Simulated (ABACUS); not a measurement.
Input of an ABACUS 3.10.1 run:

Contents of run_abacus.py:

```python
"""ABACUS run from a structure file: ASE reads it, the script writes STRU, KPT and INPUT."""
import re
import subprocess
from ase.io import read
from ase.units import Bohr

atoms = read("POSCAR")
atoms = atoms[(-atoms.numbers).argsort(kind="stable")]  # ABACUS lists atoms element by element
pseudo = {'Ir': 'Ir.upf', 'W': 'W.upf', 'Pd': 'Pd.upf', 'Mo': 'Mo.upf', 'Ni': 'Ni.upf'}
orbital = {'Ir': 'Ir_confined-atom_7au_3s2p2d1f.orb', 'W': 'W_confined-atom_7au_3s2p2d1f.orb', 'Pd': 'Pd_confined-atom_7au_3s2p2d1f.orb', 'Mo': 'Mo_confined-atom_7au_3s2p2d1f.orb', 'Ni': 'Ni_confined-atom_7au_3s2p2d1f.orb'}
magmoms = [0.6, 0.0, 0.0, 1.0, 1.0]
kmesh = [5, 5, 4]
params = {
    'suffix': 'NiMoIrPdW',
    'calculation': 'cell-relax',
    'basis_type': 'lcao',
    'pseudo_dir': './',
    'orbital_dir': './',
    'symmetry': 1,
    'dft_functional': 'pbe',
    'ecutwfc': 100,
    'pseudo_rcut': 7,
    'nspin': 2,
    'nbands': 52,
    'ks_solver': 'genelpa',
    'smearing_method': 'fd',
    'smearing_sigma': 0.00367493,
    'scf_thr': 1e-07,
    'scf_nmax': 100,
    'mixing_type': 'broyden',
    'mixing_beta': 0.4,
    'cal_force': 1,
    'cal_stress': 1,
    'out_mul': 1,
    'relax_nmax': 60,
    'force_thr_ev': 0.01,
    'relax_method': 'cg',
    'out_stru': 1,
    'stress_thr': 0.2,
    'press1': 50,
    'press2': 50,
    'press3': 50,
}

symbols = atoms.get_chemical_symbols()
elements = list(dict.fromkeys(symbols))
lines = ["ATOMIC_SPECIES"] + [f"{e} {atoms.get_masses()[symbols.index(e)]:.4f} {pseudo[e]}" for e in elements]
if orbital:
    lines += ["", "NUMERICAL_ORBITAL"] + [orbital[e] for e in elements]
lines += ["", "LATTICE_CONSTANT", f"{1 / Bohr:.10f}", "", "LATTICE_VECTORS"]
lines += [" ".join(f"{x:.10f}" for x in v) for v in atoms.cell]
lines += ["", "ATOMIC_POSITIONS", "Direct"]
for e in elements:
    lines += ["", e, "0.0", str(symbols.count(e))]
    for i, p in enumerate(atoms.get_scaled_positions(wrap=False)):
        if symbols[i] == e:
            mag = "" if magmoms is None else " mag " + " ".join(str(x) for x in (magmoms[i] if isinstance(magmoms[i], list) else [magmoms[i]]))
            lines.append(" ".join(f"{x:.10f}" for x in p) + " 1 1 1" + mag)
open("STRU", "w").write("\n".join(lines) + "\n")
open("KPT", "w").write("K_POINTS\n0\nGamma\n%d %d %d 0 0 0\n" % tuple(kmesh))
open("INPUT", "w").write("INPUT_PARAMETERS\n" + "".join(f"{k:<20s}{v}\n" for k, v in params.items()))

done = subprocess.run(['mpirun', '-np', '4', 'abacus'])
if done.returncode:
    raise SystemExit(done.returncode)
log = open("OUT.NiMoIrPdW/running_cell-relax.log").read()
print("final energy (eV):", re.findall(r"FINAL_ETOT_IS (\S+)", log))
```

Contents of POSCAR:

```
NiMoIrPdW
1.0
    4.1467000000      0.0000000000      0.0000000000
   -2.0733500000      3.5911500000      0.0000000000
    0.0000000000      0.0000000000      5.4162900000
Ni Mo Pd Ir W
1 1 1 1 1
Direct
    0.0000000000      0.0000000000      0.0222100000
    0.6666700000      0.3333300000      0.4599600000
    0.3333300000      0.6666700000      0.7460100000
    0.3333300000      0.6666700000      0.2564100000
    0.6666700000      0.3333300000      0.9998500000
```

Potentials or basis: PseudoDojo NC SR 0.4.1 PBE standard, DZP LCAO (the cutoffs set its grid).

Command:

```console
$ OMP_NUM_THREADS=1 python run_abacus.py > log
```

(1) Estimate the Mulliken charges.

(2) Predict the relaxed cell.

(3) What does it give for the net moment?

Answers

(1) Ir -0.29; W +0.26; Pd +0.24; Mo +0.02; Ni -0.23 e.

(2) a = 4.117 Å, b = 4.117 Å, c = 5.386 Å, α = 90.00°, β = 90.00°, γ = 120.00°.

(3) 0.00 μB per cell.

Caveat: the atomic orbitals were generated for these runs and aren't a published set.

The PBE cell relaxation behind this (5 atoms in its input) took 10 min (wall time) on 4 MPI ranks of Intel Xeon 6975P-C (Granite Rapids). The host was shared, so the time is rough.
